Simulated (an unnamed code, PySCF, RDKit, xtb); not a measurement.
# Solving GeSiH2F2, step by step

Only the formula GeSiH2F2 is given. Aim: find the structure of lowest free energy at 298.15 K, then its properties.

Plan: many cheap relaxations first (GFN2-xTB), then density-functional screening, relaxation at r2SCAN-D4/def2-SVP, vibrations and a final energy. The numbers are computed, not measured.

7 further runs of the same task are left out: 7 set aside as unsound or not needed.

## Step 1: Drawing up candidates

All bonding patterns within simple valence rules are listed by program: one Lewis structure each, at most two rings and one unusual centre or charged pair. O–O, O–halogen and N–halogen bonds and N–N–N chains are not drawn. That gives 12 candidates.

```
label               SMILES     spin
 c028       F[SiH2][Ge][F]  triplet
 c099       F[Si][GeH2][F]  triplet
 c104       F[SiH2][Ge][F]  singlet
 c107      F[Si](F)=[GeH2]  singlet
 c210       F[Si][GeH2][F]  singlet
 c260    F/[SiH]=[GeH]\[F]  singlet
 c297   [F][GeH]([F])[SiH]  triplet
 c403   [F][GeH]([F])[SiH]  singlet
 c573       F[SiH](F)[GeH]  triplet
 c720       F[SiH](F)[GeH]  singlet
 c978    F/[SiH]=[GeH]/[F]  singlet
 c979  [F][Ge]([F])=[SiH2]  singlet
```

Candidates are built by distance geometry, with a force field where one applies, in up to four conformers (letters a to d). 6 starts with atoms placed at random are added, to find patterns that the rules miss.

**Question.** With final energies at CCSD(T)/def2-TZVP, which structure will this search put lowest in free energy, and by what margin?

| quantity | value |
| --- | --- |
| lowest structure found | F[SiH](F)[GeH], singlet, C1 |
| next finalist | F[Si](F)=[GeH2], singlet, 4.2 kcal/mol higher in G |
| share at equilibrium, among the finalists | 99.9 % |
| harmonic wavenumbers, lowest and highest (r2SCAN-D4/def2-SVP) | 72 and 2214 cm⁻¹ |
| rotational constants, same geometry | 0.215, 0.05848, 0.04981 cm⁻¹ |
| dipole moment (PBE0/def2-TZVPD) | 2.21 D |
| HOMO energy (PBE0/def2-TZVPD) | -7.09 eV |
| LUMO energy (PBE0/def2-TZVPD) | -3.72 eV |
| HOMO–LUMO gap (PBE0/def2-TZVPD) | 3.37 eV |
| lowest excitation (TD-B3LYP/def2-SVPD) | 1.95 eV (f = 0.003) |
| strongest of the states computed, same level | 6.46 eV (f = 0.294) |
| lowest triplet excitation, same level, Tamm-Dancoff | 1.13 eV |
| vertical ionisation energy | 9.21 eV |
| vertical electron affinity | 1.85 eV |
| vertical triplet less singlet | +1.10 eV |

The search ends on `F[SiH](F)[GeH]`. The margin of 4.2 kcal/mol over the next finalist is beyond the usual error of the last level; it says nothing of structures that weren't ranked. r2SCAN-D4/def2-SVP, relaxed, HF/def2-TZVP and MP2/def2-TZVP already put its bonding pattern lowest among the structures in one piece; GFN2-xTB favours the singlet F[SiH2][Ge][F]; HF/STO-3G favours the singlet F[Si][GeH2][F] (c210a, not a finalist); r2SCAN-D4/def2-SVP favours the singlet F[Si](F)=[GeH2]. One minimum inside the window was never screened. Lowest found is not proven lowest: the search is finite, and each finalist counts with one conformer. Patterns outside the rules of the enumeration were met only by chance.

Hardware: 72 of the runs behind this (inputs of 6 atoms), on 2 threads of Intel Xeon Platinum 8488C (Sapphire Rapids). One program was a development build of the unnamed code.
